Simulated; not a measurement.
# CoGe (rocksalt type): the cost of one run

Method: DFT, PBEsol, PAW with the program's default frozen-core files, scalar-relativistic.

### Step 1. The system as given

It takes space group Fm-3m (No. 225, cubic). The conventional cell has a = 4.709 Å, b = 4.709 Å, c = 4.709 Å, α = 90.00°, β = 90.00°, γ = 90.00°. Co (site symmetry m-3m) is surrounded by 6 Ge at 2.35 Å. Ge (site symmetry m-3m) has 6 Co at 2.35 Å as nearest neighbours.

Coordinates:

```
Co Ge
1.0
     0.00000    2.35468    2.35468
     2.35468    0.00000    2.35468
     2.35468    2.35468    0.00000
Co Ge
1 1
Direct
  0.00000 0.00000 0.00000
  0.50000 0.50000 0.50000
```

Atoms are numbered in the order of the input: Co1, Ge2.

### Step 2. Cell relaxed at zero pressure, PAW

Input file input.yaml:

```yaml
crystal:
  lattice:
    - [0.0, 2.3546758373, 2.3546758373]
    - [2.3546758373, 0.0, 2.3546758373]
    - [2.3546758373, 2.3546758373, 0.0]
  atoms:
    - { symbol: Co, position: [0.0, 0.0, 0.0], spin: 1.7 }
    - { symbol: Ge, position: [0.5, 0.5, 0.5] }
magnetization:
  spin_polarized: true
kpoints:
  mp_grid: { grid: [15, 15, 15] }
scf:
  occupations: { method: fermi_dirac, width: 0.1 }
hamiltonian:
  xc: pbesol
  pseudopotentials: { kind: paw }
output:
  forces: true
  stress: true
relax:
  f_tol: 0.005
  max_steps: 40
  cell: {}
```

Command:

```console
$ dft run input.yaml --threads 2 --pin off --max-ram 7168MiB --backend cpu --events-out ev --progress --plain --runs-dir out
```

**Question.** How long does this run take on 2 threads of Intel Xeon 6975P-C (Granite Rapids), shared host, and how much memory does it need?

About 17 s, with a peak of 0.44 GiB.
